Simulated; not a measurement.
# UHF/3-21G run of AlClOF (SMILES [O][Al]([F])[Cl])

Aim: the vertical ionisation energy of AlClOF at UHF/3-21G, from 2 runs. 

The results are computed with an electronic-structure code.

70 further runs of the same task are left out: 2 that didn't finish, 68 set aside as unsound or not needed. Runs told in other sessions of the task aren't counted.

## (1) The structure to begin with

AlClOF has 4 atoms, charge 0, and is taken as a doublet. As SMILES, `[O][Al]([F])[Cl]`. The coordinates come from a PBE0-D4/def2-TZVP relaxation.

Bond lengths: O1–Al2 1.724 Å, Al2–F3 1.632 Å, Al2–Cl4 2.063 Å. Angles: O1–Al2–F3 118.6°, O1–Al2–Cl4 118.4°, F3–Al2–Cl4 122.9°.

## (2) A single-point energy at UHF/3-21G

File input.yaml:

```yaml
crystal:
  periodic: [false, false, false]
  atoms:
    - {symbol: O, position_ang: [0.993300, 0.591700, 1.294800]}
    - {symbol: Al, position_ang: [0.061900, -0.095200, 0.016700]}
    - {symbol: F, position_ang: [0.278100, -1.671200, -0.348900]}
    - {symbol: Cl, position_ang: [-1.277700, 1.114400, -0.982900]}
basis:
  gaussian: {orbitals: 3-21G.json}
magnetization: {spin_polarized: true, initial_magnetization: 1}
hamiltonian: {xc: hf}
accuracy: high
output: {orbitals: {seedname: orbitals}}
```

The basis set 3-21G is read from a file made from the Basis Set Exchange's data (not shown).

Run with:

```
$ dft run input.yaml --threads 1 --pin off --max-ram 3480MiB --events-out events.jsonl --progress --plain --runs-dir runs
```

Log:

```text
Warning: RAYON_NUM_THREADS=1 ignored (pool sized by the plan → 1); use --threads N
Functional definition: HF
  name "HF"
  exchange = exact_x
  correlation = 0
888 factors; integrals over basis functions are off by at most 5.7e-9 eV
mean field evaluation 1: about -23707.9400 eV, gradient 2.5e1 eV
mean field evaluation 2: about -23707.9480 eV, gradient 2.5e1 eV
mean field evaluation 4: about -23711.6351 eV, gradient 2.1e0 eV
mean field evaluation 8: about -23711.7258 eV, gradient 3.4e-1 eV
mean field evaluation 16: about -23711.7396 eV, gradient 8.5e-5 eV
mean field evaluation 32: about -23711.6109 eV, gradient 2.0e-1 eV
mean field evaluation 64: about -23709.8561 eV, gradient 7.1e0 eV
mean field evaluation 96: about -23710.2095 eV, gradient 1.5e-1 eV
mean field evaluation 128: about -23711.7396 eV, gradient 7.7e-7 eV
mean field -23711.73956025 eV, -871.3903564449 hartree, gradient 1.9e-8 eV, S^2 0.754072; 3 other end points of the search recorded, 0 dependent functions left out
reference -23711.73956025 eV, -871.3903564449 hartree; 24, 23 occupied and 20, 21 virtual orbitals, 888 factors
Total energy: -23711.73956025 eV, -871.3903564449 hartree
```

Wall time 1.4 s (1 thread of Arm Neoverse V2, shared host); peak memory 0.12 GiB.

## (3) The singlet cation

File molecule.yaml:

```yaml
crystal:
  periodic: [false, false, false]
  atoms:
    - symbol: O
      position_ang: [0.993300, 0.591700, 1.294800]
    - symbol: Al
      position_ang: [0.061900, -0.095200, 0.016700]
    - symbol: F
      position_ang: [0.278100, -1.671200, -0.348900]
    - symbol: Cl
      position_ang: [-1.277700, 1.114400, -0.982900]
basis:
  gaussian:
    orbitals: 3-21G.json
total_charge: 1
hamiltonian:
  xc: hf
accuracy: high
output: {orbitals: {seedname: orbitals}}
```

The basis set 3-21G is read from a file made from the Basis Set Exchange's data (not shown).

Run with:

```
$ dft run molecule.yaml --threads 1 --pin off --max-ram 3480MiB --events-out events.jsonl --progress --plain --runs-dir runs
```

Log:

```text
Warning: RAYON_NUM_THREADS=1 ignored (pool sized by the plan → 1); use --threads N
Functional definition: HF
  name "HF"
  exchange = exact_x
  correlation = 0
885 factors; integrals over basis functions are off by at most 5.7e-9 eV
mean field evaluation 1: about -23675.6506 eV, gradient 8.3e1 eV
mean field evaluation 2: about -23675.7455 eV, gradient 8.2e1 eV
mean field evaluation 4: about -23694.1029 eV, gradient 3.2e1 eV
mean field evaluation 8: about -23697.4338 eV, gradient 9.3e-1 eV
mean field evaluation 16: about -23697.4774 eV, gradient 1.8e-6 eV
mean field evaluation 32: about -23697.3322 eV, gradient 3.7e-1 eV
mean field evaluation 64: about -23691.9343 eV, gradient 4.8e1 eV
mean field evaluation 96: about -23684.8601 eV, gradient 3.3e1 eV
mean field evaluation 128: about -23671.2536 eV, gradient 2.9e1 eV
mean field -23697.47743305 eV, -870.8662329375 hartree, gradient 2.2e-8 eV, S^2 0.000000; 2 other end points of the search recorded, 0 dependent functions left out
reference -23697.47743305 eV, -870.8662329375 hartree; 23, 23 occupied and 21, 21 virtual orbitals, 885 factors
Total energy: -23697.47743305 eV, -870.8662329375 hartree
```

It took 0.74 s on 1 thread of Arm Neoverse V2, shared host; peak memory 0.1 GiB.

## (4) Summary of results

Level: UHF/3-21G.

| quantity | value |
| --- | --- |
| doublet AlClOF: total energy | -871.39036 Eh |
| doublet AlClOF: HOMO energy (highest over α and β) | -13.36 eV |
| doublet AlClOF: LUMO energy (lowest over α and β) | 1.53 eV |
| doublet AlClOF: ⟨S²⟩ | 0.754 |
| singlet cation: total energy | -870.86623 Eh |
| singlet cation: HOMO energy | -19.15 eV |
| singlet cation: LUMO energy | -11.73 eV |
| singlet cation: HOMO–LUMO gap | 7.42 eV |
| vertical ionisation energy (to the singlet cation) | 14.262 eV |

**Reading.** Removing an electron at fixed nuclei costs 14.26 eV (1376 kJ/mol). Only the singlet of the ionised species was computed; a triplet could lie lower.
